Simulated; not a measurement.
# LuTe3: what a guessed cell relaxes into

Aim: relax a trial structure of LuTe3 and see where it ends.

Program: an electronic-structure code. Level of theory: DFT PBE, scalar-relativistic, plane waves, PAW. These are calculated values, not measurements.

**1. The starting structure**

Symmetry: Pm-3m, No. 221, cubic system. Conventional cell: a = 5.257 Å, b = 5.257 Å, c = 5.257 Å, α = 90.00°, β = 90.00°, γ = 90.00°. Lu (site symmetry m-3m) is surrounded by 6 Te at 2.63 Å. Te (site symmetry 4/mmm) has 2 Lu at 2.63 Å as nearest neighbours.

As a file:

```
Lu Te
1.0
     5.25734    0.00000    0.00000
     0.00000    5.25734    0.00000
     0.00000    0.00000    5.25734
Lu Te
1 3
Direct
  0.00000 0.00000 0.00000
  0.50000 0.00000 0.00000
  0.00000 0.50000 0.00000
  0.00000 0.00000 0.50000
```

The cell is invented: random cell by space group and Wyckoff sites (Pm-3m, No. 221). Lengths come from tabulated atomic sizes and are only a guess.

**2. A first look at the guess**

The input, input.yaml:

```yaml
crystal:
  lattice:
    - [5.25733867, 0.0, 0.0]
    - [0.0, 5.25733867, 0.0]
    - [0.0, 0.0, 5.25733867]
  atoms:
    - { symbol: Lu, position: [0.0, 0.0, 0.0] }
    - { symbol: Te, position: [0.5, 0.0, 0.0] }
    - { symbol: Te, position: [0.0, 0.5, 0.0] }
    - { symbol: Te, position: [0.0, 0.0, 0.5] }
basis:
  ecutwfc: 420
kpoints:
  mp_grid: { grid: [4, 4, 4] }
hamiltonian:
  xc: pbe
scf:
  occupations: { method: gaussian, width: 0.1 }
  lower_state_search: "off"
output:
  forces: true
  stress: true
  eigenvalues: true
```

Command:

```bash
dft run input.yaml --threads 1 --pin off --max-ram 2560MiB --backend cpu --events-out ev --progress --plain --runs-dir out
```

Log (excerpt; [...] marks lines left out):

```text
Warning: RAYON_NUM_THREADS=1 ignored (pool sized by the plan → 1); use --threads N
[...]
Pseudopotentials: kind: paw
Pseudopotential: Lu, paw, valence charge 25, recommended cutoff 420 eV (normal), Lu.paw
Pseudopotential: Te, paw, valence charge 16, recommended cutoff 420 eV (normal), Te.paw
Functional definition: PBE
[...]
Crystal: 4 atoms, lattice volume = 145.311 Å³
Basis set: ecut = 420 eV, 2897 PW (Γ), exchange–correlation on 72×72×72 points (8 copies of the dense FFT grid, shifted against one another)
Bands: 44, of which v1, the nominal top of the filled ones, is band 37 counted from 1 (36 counted from 0)
Symmetry: 48 space group operations
Space group: Pm-3m (ITA 221), of the structure as read, at distance tolerance 5.3e-5 Å
k-points: 10 of 64
[...]
SCF iter   1: F=—  HF=-35671.638423 eV  |F-HF|=—  |Δ(HF+E_count)|=         —  Δρ=2.84e-3  dr2=2.43e-2  ethr=1.77e-3  ⟨swp⟩=7.8  Hψ=1971  notcnv=0  defer=3
[...]
SCF iter   7: F=-35671.630570 eV  HF=-35671.630570 eV  |F-HF|=7.65e-9  |Δ(HF+E_count)|=   2.18e-7  Δρ=7.75e-6  dr2=5.26e-8  ethr=1.37e-10  ⟨swp⟩=12.2  Hψ=3287  notcnv=0
[...]
SCF converged after 7 iterations
Free energy (F): -35671.630570 eV
[...]
E sigma→0 (E₀):  -35671.604425 eV
Entropy (-TS):   -0.052290 eV (-13.073 meV/atom)
Fermi energy:    7.746699 eV
[...]
--- Forces (eV/Å), atoms counted from 1 ---
  atom   1  Lu     0.00000000    -0.00000000    -0.00000000
  atom   2  Te     0.00000000    -0.00000000    -0.00000000
  atom   3  Te     0.00000000    -0.00000000    -0.00000000
  atom   4  Te     0.00000000     0.00000000     0.00000000
[...]
--- Stress (GPa, compression-positive) ---
       14.097049       0.000000       0.000000
        0.000000      14.097049       0.000000
        0.000000       0.000000      14.097049
  P = ⅓ Tr σ = 14.0970 GPa (140.970 kbar)
--- Band table (eV; the first three rows and the last of 10) ---
[...]
```

It took 2.4 s on 1 thread of Intel Xeon 6975P-C (Granite Rapids), shared host; peak memory 0.46 GiB.

From the probe: pressure 14.1 GPa, largest force 0.00 eV/Å, gap on this mesh none (metal). A guess like this is first relaxed loosely on the coarse mesh.

**3. Coarse relaxation**

input.yaml: that of step 2 with these lines changed.

```diff
@@ -23 +23,6 @@
   eigenvalues: true
+relax:
+  adjacent_minimum: "off"
+  f_tol: 0.04
+  max_steps: 70
+  cell: { stress_tol: 0.4 }
```

Command:

```bash
dft run input.yaml --threads 1 --pin off --max-ram 2560MiB --backend cpu --events-out ev --progress --plain --runs-dir out
```

Log:

```text
Warning: RAYON_NUM_THREADS=1 ignored (pool sized by the plan → 1); use --threads N
Engine: dft, x86_64-unknown-linux-gnu
[... 4 set-up lines as earlier in the session ...]
  parameter kappa = 0.804
  parameter beta = 0.06672455060314922
  exchange = pbe_x(kappa = kappa, mu = beta*pi^2/3)
  correlation = pbe_c(beta = beta)
Crystal: 4 atoms, lattice volume = 145.311 Å³
Basis set: ecut = 420 eV, 2897 PW (Γ), exchange–correlation on 72×72×72 points (8 copies of the dense FFT grid, shifted against one another)
Bands: 44, of which v1, the nominal top of the filled ones, is band 37 counted from 1 (36 counted from 0)
[... 2 set-up lines as earlier in the session ...]
k-points: 10 of 64
Non-local potential: Lu, projectors of the file, l = 0: 3, l = 1: 2, l = 2: 2, l = 3: 3
Non-local potential: Te, projectors of the file, l = 0: 2, l = 1: 2, l = 2: 2, l = 3: 2
PAW form: soft (Blöchl's): semilocal exchange-correlation on the pseudo side does not see the compensation charge
PAW one-centre angular grid: Lu, 590 points (default); XC on 64 Gauss nodes
PAW one-centre angular grid: Te, 590 points (default); XC on 64 Gauss nodes
Initial density: superposition of atomic densities (neutral atoms: chi_scale 0, normalization atom), corrected by the library's trained network
Initial wavefunctions: pseudopotential atomic-orbital guess
Functional: x = pbe(κ = 0.804, μ = 0.2195149727645171), c = pbe(β = 0.06672455060314922)
SCF iter   1: F=—  HF=-35671.638423 eV  |F-HF|=—  |Δ(HF+E_count)|=         —  Δρ=2.84e-3  dr2=2.43e-2  ethr=1.77e-3  ⟨swp⟩=7.8  Hψ=1971  notcnv=0  defer=3
preconditioner: auto → LDOS  [metal: Δε(μ)=0.125 eV  Ē_g=8.125 eV  σ=0.100 eV  W_gap=0.47  n_scr=32 (ndim 8)  ℏωp=18.2 eV  f_vac=0.217  D(μ)=10.63/eV (n_scr^D=122)  β→1.0]
SCF iter   2: F=—  HF=-35671.634346 eV  |F-HF|=—  |Δ(HF+E_count)|=   4.08e-3  Δρ=2.55e-3  dr2=8.34e-3  ethr=3.33e-5  ⟨swp⟩=2.5  Hψ=953  notcnv=0  defer=9
SCF iter   3: F=—  HF=-35671.632757 eV  |F-HF|=—  |Δ(HF+E_count)|=   1.59e-3  Δρ=1.31e-3  dr2=1.76e-3  ethr=1.14e-5  ⟨swp⟩=2.9  Hψ=854  notcnv=0  defer=9
SCF iter   4: F=—  HF=-35671.630810 eV  |F-HF|=—  |Δ(HF+E_count)|=   1.95e-3  Δρ=4.43e-4  dr2=5.37e-4  ethr=2.42e-6  ⟨swp⟩=2.6  Hψ=976  notcnv=0  defer=9
SCF iter   5: F=—  HF=-35671.630719 eV  |F-HF|=—  |Δ(HF+E_count)|=   9.10e-5  Δρ=1.65e-4  dr2=5.93e-5  ethr=7.36e-7  ⟨swp⟩=2.0  Hψ=611  notcnv=0  defer=9
SCF iter   6: F=—  HF=-35671.630571 eV  |F-HF|=—  |Δ(HF+E_count)|=   1.48e-4  Δρ=3.57e-5  dr2=2.56e-6  ethr=8.12e-8  ⟨swp⟩=2.0  Hψ=704  notcnv=0  defer=9
SCF iter   7: F=-35671.630570 eV  HF=-35671.630570 eV  |F-HF|=7.65e-9  |Δ(HF+E_count)|=   2.18e-7  Δρ=7.75e-6  dr2=5.26e-8  ethr=1.37e-10  ⟨swp⟩=12.2  Hψ=3287  notcnv=0
SCF 1 converged in 7 iterations: F = -35671.630570 eV  dr2 = 5.26e-8
relax step   1: F+E_penalty+E_count = -35671.63057046 eV  Δ(F+E_penalty+E_count) = +0.000e0 eV  max|allowed force component| = 7.954e-30 eV/Å  Δτ_max = 0.0000 Å  P = +14.097 GPa  Ω = 145.311 Å³  (7 SCF iters, dr2 threshold 1.00e-7 eV, accepted)
Crystal: 4 atoms, lattice volume = 167.615 Å³
Basis set: ecut = 420 eV, 3239 PW (Γ), exchange–correlation on 72×72×72 points (8 copies of the dense FFT grid, shifted against one another)
Initial density: handed on by an earlier stage of this run
Initial wavefunctions: those handed on with the density
iter 1 solved again at ethr=1.15e-3 eV; its pass at ethr=3.10e-3 eV (dr2=8.40e-1 eV) is discarded
SCF iter   1: F=—  HF=-35673.170458 eV  |F-HF|=—  |Δ(HF+E_count)|=         —  Δρ=1.12e-2  dr2=8.44e-1  ethr=1.15e-3  ⟨swp⟩=2.3  Hψ=3116  notcnv=0
preconditioner: auto → LDOS  [metal: Δε(μ)=0.116 eV  Ē_g=7.705 eV  σ=0.100 eV  W_gap=0.49  n_scr=32 (ndim 8)  ℏωp=17.0 eV  f_vac=0.262  D(μ)=11.37/eV (n_scr^D=122)  β→1.0]
SCF iter   2: F=—  HF=-35673.077754 eV  |F-HF|=—  |Δ(HF+E_count)|=   9.27e-2  Δρ=1.52e-2  dr2=3.50e-1  ethr=1.15e-3  ⟨swp⟩=4.3  Hψ=1143  notcnv=0
SCF iter   3: F=—  HF=-35672.921636 eV  |F-HF|=—  |Δ(HF+E_count)|=   1.56e-1  Δρ=3.68e-3  dr2=6.02e-2  ethr=4.80e-4  ⟨swp⟩=3.0  Hψ=1337  notcnv=0  defer=17
SCF iter   4: F=—  HF=-35672.906194 eV  |F-HF|=—  |Δ(HF+E_count)|=   1.54e-2  Δρ=1.73e-3  dr2=1.35e-2  ethr=8.24e-5  ⟨swp⟩=2.7  Hψ=728  notcnv=0  defer=17
SCF iter   5: F=—  HF=-35672.903021 eV  |F-HF|=—  |Δ(HF+E_count)|=   3.17e-3  Δρ=4.86e-4  dr2=5.42e-4  ethr=1.85e-5  ⟨swp⟩=2.9  Hψ=784  notcnv=0  defer=17
SCF iter   6: F=—  HF=-35672.902893 eV  |F-HF|=—  |Δ(HF+E_count)|=   1.29e-4  Δρ=7.81e-5  dr2=9.83e-6  ethr=7.42e-7  ⟨swp⟩=3.2  Hψ=1027  notcnv=0  defer=17
SCF iter   7: F=—  HF=-35672.902844 eV  |F-HF|=—  |Δ(HF+E_count)|=   4.82e-5  Δρ=1.19e-5  dr2=2.80e-7  ethr=5.48e-10  ⟨swp⟩=14.7  Hψ=3751  notcnv=0
SCF iter   8: F=-35672.902844 eV  HF=-35672.902845 eV  |F-HF|=4.24e-8  |Δ(HF+E_count)|=   1.52e-7  Δρ=3.88e-6  dr2=2.28e-8  ethr=3.83e-10  ⟨swp⟩=5.6  Hψ=2466  notcnv=0
SCF 2 converged in 8 iterations: F = -35672.902844 eV  dr2 = 2.28e-8
relax step   2: F+E_penalty+E_count = -35672.90284448 eV  Δ(F+E_penalty+E_count) = -1.272e0 eV  max|allowed force component| = 1.011e-29 eV/Å  Δτ_max = 0.0000 Å  P = +5.211 GPa  Ω = 167.615 Å³  energy of the carried Pulay correction = -4.086e-3 eV  (8 SCF iters, dr2 threshold 4.00e-7 eV, accepted)
Crystal: 4 atoms, lattice volume = 184.143 Å³
Basis set: ecut = 420 eV, 3695 PW (Γ), exchange–correlation on 72×72×72 points (8 copies of the dense FFT grid, shifted against one another)
iter 1 solved again at ethr=4.41e-4 eV; its pass at ethr=3.10e-3 eV (dr2=3.22e-1 eV) is discarded
SCF iter   1: F=—  HF=-35673.331237 eV  |F-HF|=—  |Δ(HF+E_count)|=         —  Δρ=6.56e-3  dr2=3.22e-1  ethr=4.41e-4  ⟨swp⟩=2.1  Hψ=3067  notcnv=0
preconditioner: auto → LDOS  [metal: Δε(μ)=0.072 eV  Ē_g=7.627 eV  σ=0.100 eV  W_gap=0.35  n_scr=32 (ndim 8)  ℏωp=16.2 eV  f_vac=0.273  D(μ)=11.85/eV (n_scr^D=122)  β→1.0]
SCF iter   2: F=—  HF=-35673.256375 eV  |F-HF|=—  |Δ(HF+E_count)|=   7.49e-2  Δρ=4.66e-3  dr2=4.71e-2  ethr=4.41e-4  ⟨swp⟩=3.9  Hψ=840  notcnv=0
SCF iter   3: F=—  HF=-35673.261773 eV  |F-HF|=—  |Δ(HF+E_count)|=   5.40e-3  Δρ=3.60e-3  dr2=1.47e-2  ethr=6.45e-5  ⟨swp⟩=3.5  Hψ=1124  notcnv=0  defer=5
SCF iter   4: F=—  HF=-35673.230423 eV  |F-HF|=—  |Δ(HF+E_count)|=   3.13e-2  Δρ=1.13e-3  dr2=1.31e-3  ethr=2.01e-5  ⟨swp⟩=3.0  Hψ=1191  notcnv=0  defer=9
SCF iter   5: F=—  HF=-35673.230539 eV  |F-HF|=—  |Δ(HF+E_count)|=   1.15e-4  Δρ=3.88e-4  dr2=2.42e-4  ethr=1.79e-6  ⟨swp⟩=3.0  Hψ=976  notcnv=0  defer=9
SCF iter   6: F=—  HF=-35673.230473 eV  |F-HF|=—  |Δ(HF+E_count)|=   6.58e-5  Δρ=1.07e-4  dr2=1.30e-5  ethr=3.31e-7  ⟨swp⟩=3.2  Hψ=947  notcnv=0  defer=9
SCF iter   7: F=—  HF=-35673.230470 eV  |F-HF|=—  |Δ(HF+E_count)|=   3.18e-6  Δρ=1.54e-5  dr2=4.23e-7  ethr=1.78e-8  ⟨swp⟩=3.1  Hψ=1003  notcnv=0  defer=9
SCF iter   8: F=-35673.230470 eV  HF=-35673.230470 eV  |F-HF|=2.89e-8  |Δ(HF+E_count)|=   3.81e-8  Δρ=5.06e-6  dr2=3.27e-8  ethr=5.48e-10  ⟨swp⟩=13.5  Hψ=2588  notcnv=0
SCF 3 converged in 8 iterations: F = -35673.230470 eV  dr2 = 3.27e-8
relax step   3: F+E_penalty+E_count = -35673.23046966 eV  Δ(F+E_penalty+E_count) = -3.276e-1 eV  max|allowed force component| = 1.693e-29 eV/Å  Δτ_max = 0.0000 Å  P = +1.473 GPa  Ω = 184.143 Å³  energy of the carried Pulay correction = -6.761e-3 eV  (8 SCF iters, dr2 threshold 4.00e-7 eV, accepted)
Crystal: 4 atoms, lattice volume = 191.578 Å³
Basis set: ecut = 420 eV, 3743 PW (Γ), exchange–correlation on 72×72×72 points (8 copies of the dense FFT grid, shifted against one another)
iter 1 solved again at ethr=7.30e-5 eV; its pass at ethr=3.10e-3 eV (dr2=5.33e-2 eV) is discarded
SCF iter   1: F=—  HF=-35673.284617 eV  |F-HF|=—  |Δ(HF+E_count)|=         —  Δρ=2.62e-3  dr2=5.32e-2  ethr=7.30e-5  ⟨swp⟩=2.4  Hψ=2752  notcnv=0
preconditioner: auto → LDOS  [metal: Δε(μ)=0.021 eV  Ē_g=7.686 eV  σ=0.100 eV  W_gap=0.12  n_scr=32 (ndim 8)  ℏωp=15.9 eV  f_vac=0.277  D(μ)=12.58/eV (n_scr^D=146)  β→1.0]
SCF iter   2: F=—  HF=-35673.271043 eV  |F-HF|=—  |Δ(HF+E_count)|=   1.36e-2  Δρ=1.58e-3  dr2=5.86e-3  ethr=7.29e-5  ⟨swp⟩=2.5  Hψ=647  notcnv=0
SCF iter   3: F=—  HF=-35673.275233 eV  |F-HF|=—  |Δ(HF+E_count)|=   4.19e-3  Δρ=1.74e-3  dr2=3.66e-3  ethr=8.03e-6  ⟨swp⟩=3.1  Hψ=1052  notcnv=0
SCF iter   4: F=—  HF=-35673.268327 eV  |F-HF|=—  |Δ(HF+E_count)|=   6.91e-3  Δρ=4.65e-4  dr2=2.21e-4  ethr=5.01e-6  ⟨swp⟩=3.0  Hψ=1133  notcnv=0  defer=5
SCF iter   5: F=—  HF=-35673.268391 eV  |F-HF|=—  |Δ(HF+E_count)|=   6.39e-5  Δρ=1.52e-4  dr2=4.25e-5  ethr=3.02e-7  ⟨swp⟩=3.0  Hψ=1031  notcnv=0  defer=5
SCF iter   6: F=—  HF=-35673.268373 eV  |F-HF|=—  |Δ(HF+E_count)|=   1.75e-5  Δρ=3.89e-5  dr2=1.98e-6  ethr=5.82e-8  ⟨swp⟩=3.5  Hψ=1025  notcnv=0  defer=5
SCF iter   7: F=-35673.268373 eV  HF=-35673.268373 eV  |F-HF|=3.72e-8  |Δ(HF+E_count)|=   6.27e-7  Δρ=7.24e-6  dr2=6.16e-8  ethr=5.48e-10  ⟨swp⟩=12.4  Hψ=2710  notcnv=0
SCF 4 converged in 7 iterations: F = -35673.268373 eV  dr2 = 6.16e-8
relax step   4: F+E_penalty+E_count = -35673.26837253 eV  Δ(F+E_penalty+E_count) = -3.790e-2 eV  max|allowed force component| = 1.502e-29 eV/Å  Δτ_max = 0.0000 Å  P = +0.245 GPa  Ω = 191.578 Å³  energy of the carried Pulay correction = -7.880e-3 eV  (7 SCF iters, dr2 threshold 4.00e-7 eV, accepted)
Basis set: ecut = 420 eV, 3743 PW (Γ), exchange–correlation on 80×80×80 points (8 copies of the dense FFT grid, shifted against one another)
Initial wavefunctions: pseudopotential atomic-orbital guess (no wavefunctions were taken with the density)
iter 1 solved again at ethr=1.47e-7 eV; its pass at ethr=3.10e-3 eV (dr2=1.07e-4 eV) is discarded
SCF iter   1: F=—  HF=-35673.269236 eV  |F-HF|=—  |Δ(HF+E_count)|=         —  Δρ=4.73e-4  dr2=3.02e-5  ethr=1.47e-7  ⟨swp⟩=4.3  Hψ=3474  notcnv=0
preconditioner: auto → LDOS  [metal: Δε(μ)=0.029 eV  Ē_g=7.717 eV  σ=0.100 eV  W_gap=0.16  n_scr=32 (ndim 8)  ℏωp=15.9 eV  f_vac=0.274  D(μ)=12.69/eV (n_scr^D=146)  β→1.0]
SCF iter   2: F=—  HF=-35673.280111 eV  |F-HF|=—  |Δ(HF+E_count)|=   1.09e-2  Δρ=1.75e-4  dr2=4.40e-5  ethr=4.13e-8  ⟨swp⟩=3.5  Hψ=1062  notcnv=0
SCF iter   3: F=—  HF=-35673.280045 eV  |F-HF|=—  |Δ(HF+E_count)|=   6.60e-5  Δρ=5.19e-5  dr2=4.88e-6  ethr=4.13e-8  ⟨swp⟩=3.0  Hψ=893  notcnv=0
SCF iter   4: F=—  HF=-35673.280041 eV  |F-HF|=—  |Δ(HF+E_count)|=   4.49e-6  Δρ=8.35e-6  dr2=3.38e-7  ethr=6.69e-9  ⟨swp⟩=2.9  Hψ=995  notcnv=0
SCF iter   5: F=—  HF=-35673.280042 eV  |F-HF|=—  |Δ(HF+E_count)|=   8.76e-7  Δρ=4.39e-6  dr2=3.55e-8  ethr=4.63e-10  ⟨swp⟩=2.7  Hψ=878  notcnv=0
SCF iter   6: F=—  HF=-35673.280042 eV  |F-HF|=—  |Δ(HF+E_count)|=  8.80e-10  Δρ=1.00e-6  dr2=3.81e-9  ethr=4.87e-11  ⟨swp⟩=2.3  Hψ=830  notcnv=0
SCF iter   7: F=-35673.280042 eV  HF=-35673.280042 eV  |F-HF|=0.00e0  |Δ(HF+E_count)|=   3.07e-9  Δρ=2.64e-7  dr2=2.53e-10  ethr=3.51e-12  ⟨swp⟩=8.0  Hψ=2345  notcnv=0
SCF 5 converged in 7 iterations: F = -35673.280042 eV  dr2 = 2.53e-10
relax step   5: F+E_penalty+E_count = -35673.28004168 eV  Δ(F+E_penalty+E_count) = -1.167e-2 eV  max|allowed force component| = 1.307e-29 eV/Å  Δτ_max = 0.0000 Å  P = +0.330 GPa  Ω = 191.578 Å³  stress off target by 3.30e-1 GPa  SCF on the basis re-selected at this cell (its energy is not comparable with the rows above)  (7 SCF iters)
basis re-selected at this cell: Δ(F+E_penalty+E_count) = -1.167e-2 eV, ΔP = +0.085 GPa vs the last step (what re-selecting the basis moved, of the pressure what is left beyond the Pulay correction that the steps carried, after the strain that the cell walked since its last selection, with what the two solves' SCF thresholds leave and, on support functions, any second-order correction that the steps lacked; it is no measure of the basis error at this ecutwfc). The dense FFT grid was sized anew with the basis: this SCF ran on 40×40×40 points, the steps before it on 36×36×36, so part of this shift can come from that change (see relax.cell in the input reference). This SCF's stress stands 3.30e-1 GPa from its target on what of the cell is left free (relax.cell.stress_tol is 4.00e-1 GPa) and its largest allowed force component is 1.31e-29 eV/Å (relax.f_tol is 4.00e-2 eV/Å): within both
SCF converged after 7 iterations
Free energy (F): -35673.280042 eV
Harris-Foulkes:  -35673.280042 eV  (|F-HF|=0.00e0)
Internal energy: -35673.216589 eV  (E = F + TS)
E sigma→0 (E₀):  -35673.248315 eV
Entropy (-TS):   -0.063453 eV (-15.863 meV/atom)
Fermi energy:    4.402201 eV
--- Per-component energies (eV) ---
  E_band       = -1184.512273
  E_kinetic    = 959.261595
  E_local      = -15538.805350  (includes V_loc(G=0)·N_el)
  E_nonlocal   = -354.773909
  E_hartree    = 7552.895250
  E_xc         = -588.993667
  E_vxc        = -567.751029  (∫ρ·V_xc dr)
  E_paw        = -21361.525334  (= ΣΔE_a)
  E_vpaw       = -788.232356  (= ΣTr[D̂ρ^β])
  E_aug_tail   = -0.000442  (compensation charges beyond the density's cutoff)
  E_ewald      = -6341.274731
  E_smearing   = -0.063453  (= −TS)
  E_closure    = 0.000000  (closes the sum)
  Σ components = -35673.280042   (vs F -35673.280042, Δ=0.00e0)
--- Forces (eV/Å), atoms counted from 1 ---
  atom   1  Lu     0.00000000    -0.00000000     0.00000000
  atom   2  Te    -0.00000000    -0.00000000    -0.00000000
  atom   3  Te     0.00000000    -0.00000000     0.00000000
  atom   4  Te     0.00000000     0.00000000    -0.00000000
  max |Σ_I F_I| component: 1.71e-29 eV/Å
--- Stress (GPa, compression-positive) ---
        0.329780       0.000000      -0.000000
        0.000000       0.329780      -0.000000
       -0.000000      -0.000000       0.329780
  P = ⅓ Tr σ = 0.3298 GPa (3.298 kbar)
--- Band table (eV; the first three rows and the last of 10) ---
  k-point 0: bands = ["-51.2922", "-31.8338", "-31.8338", "-31.8338", "-31.8333", "-31.8333", "-31.8312", "-31.7684", "-31.7681", "-31.7681", "-31.7677", "-31.7677", "-31.7677", "-31.7629", "-31.7629", "-31.7629", "-22.0364", "-22.0364", "-22.0364", "-6.5738", "-5.5502", "-5.5502", "-0.1077", "-0.1077", "-0.1077", "-0.0778", "-0.0778", "-0.0778", "-0.0639", "1.9034", "1.9034", "1.9034", "4.0040", "4.0040", "4.0040", "4.6679", "4.6679", "4.6679", "6.4501", "6.4501", "6.4501", "7.5539", "8.5664", "8.5664"]
  k-point 1: bands = ["-51.2921", "-31.8339", "-31.8339", "-31.8339", "-31.8333", "-31.8330", "-31.8314", "-31.7698", "-31.7683", "-31.7681", "-31.7677", "-31.7670", "-31.7670", "-31.7636", "-31.7636", "-31.7629", "-22.0361", "-22.0361", "-22.0336", "-6.4386", "-5.5906", "-5.5451", "-0.1072", "-0.1072", "-0.0933", "-0.0781", "-0.0754", "-0.0754", "-0.0640", "1.6432", "2.0429", "2.0429", "3.5502", "3.5502", "3.6681", "3.8613", "4.4742", "4.4742", "6.4749", "7.4354", "7.4354", "7.9634", "8.5784", "9.1258"]
  k-point 2: bands = ["-51.2921", "-31.8339", "-31.8338", "-31.8338", "-31.8333", "-31.8326", "-31.8319", "-31.7715", "-31.7683", "-31.7681", "-31.7677", "-31.7654", "-31.7654", "-31.7653", "-31.7653", "-31.7629", "-22.0358", "-22.0358", "-22.0308", "-6.2747", "-5.6555", "-5.5400", "-0.1068", "-0.1068", "-0.0785", "-0.0730", "-0.0730", "-0.0717", "-0.0640", "1.3480", "2.2850", "2.2850", "3.0231", "3.0231", "3.0739", "3.7309", "4.4404", "4.4404", "6.5003", "8.0793", "8.4147", "8.4147", "8.5869", "9.8807"]
  k-point 9: bands = ["-51.2919", "-31.8345", "-31.8335", "-31.8335", "-31.8326", "-31.8326", "-31.8326", "-31.7721", "-31.7721", "-31.7721", "-31.7653", "-31.7653", "-31.7653", "-31.7649", "-31.7649", "-31.7649", "-22.0297", "-22.0297", "-22.0297", "-5.6158", "-5.6158", "-5.6158", "-0.2691", "-0.0678", "-0.0678", "-0.0678", "-0.0643", "-0.0587", "-0.0587", "-0.0587", "1.8229", "1.8229", "1.8229", "2.2583", "2.2583", "5.0985", "5.0985", "5.0985", "8.6207", "8.9274", "8.9274", "8.9274", "10.0989", "10.0989"]
--- Relaxed structure (4 steps of the walk, 4 accepted, 1 SCFs on fresh bases) ---
  F+E_penalty+E_count = -35673.28004168 eV   max|allowed force component| = 1.307e-29 eV/Å   (the final SCF, on the basis selected at the relaxed cell)
  cell:  # Å, volume = 191.5782 Å³
    - [5.764770126785127, 6.666526255415401e-33, 2.0543252740130518e-33]
    - [-5.2361220363027975e-34, 5.764770126785127, 0.0]
    - [4.622231866529366e-33, 0.0, 5.764770126785127]
  atoms:
    - { symbol: Lu, position: [1.918992952955037e-46, -3.726547388967013e-47, -8.329419076620097e-48] }
    - { symbol: Te, position: [0.5, -1.7276751086035953e-47, 2.290024803606993e-47] }
    - { symbol: Te, position: [3.9300332297195645e-47, 0.5, 6.941182563850083e-49] }
    - { symbol: Te, position: [-2.3947971802426073e-48, -4.815445403670994e-48, 0.5] }
```

It took 18 s on 1 thread of Intel Xeon 6975P-C (Granite Rapids), shared host; peak memory 0.52 GiB.

Relaxation path:

```csv
step,energy from step 1 (eV/cell),largest force component (eV/Å),pressure (GPa),volume (Å³)
1,0.0000,0.0000,14.10,145.31
2,-1.2723,0.0000,5.21,167.62
3,-1.5999,0.0000,1.47,184.14
4,-1.6378,0.0000,0.24,191.58
5,-1.6495,0.0000,0.33,191.58
```

Step 1 is the start. Step 5 repeats the geometry before it on a plane-wave basis chosen anew for that cell, so its energy need not be comparable with the rows above.

|  | before | after | change |
| --- | --- | --- | --- |
| a (Å) | 5.257 | 5.765 | +9.7 % |
| b (Å) | 5.257 | 5.765 | +9.7 % |
| c (Å) | 5.257 | 5.765 | +9.7 % |
| volume (Å³/atom) | 36.33 | 47.89 | +31.8 % |
| shortest distance (Å) | 2.629 | 2.882 | +9.7 % |
| space group (0.01 Å) | Pm-3m | Pm-3m | same |

Forces and stress were held to the start's 48 operations: a distortion of lower symmetry was not tested.

(Continued in part 2 of 2.)
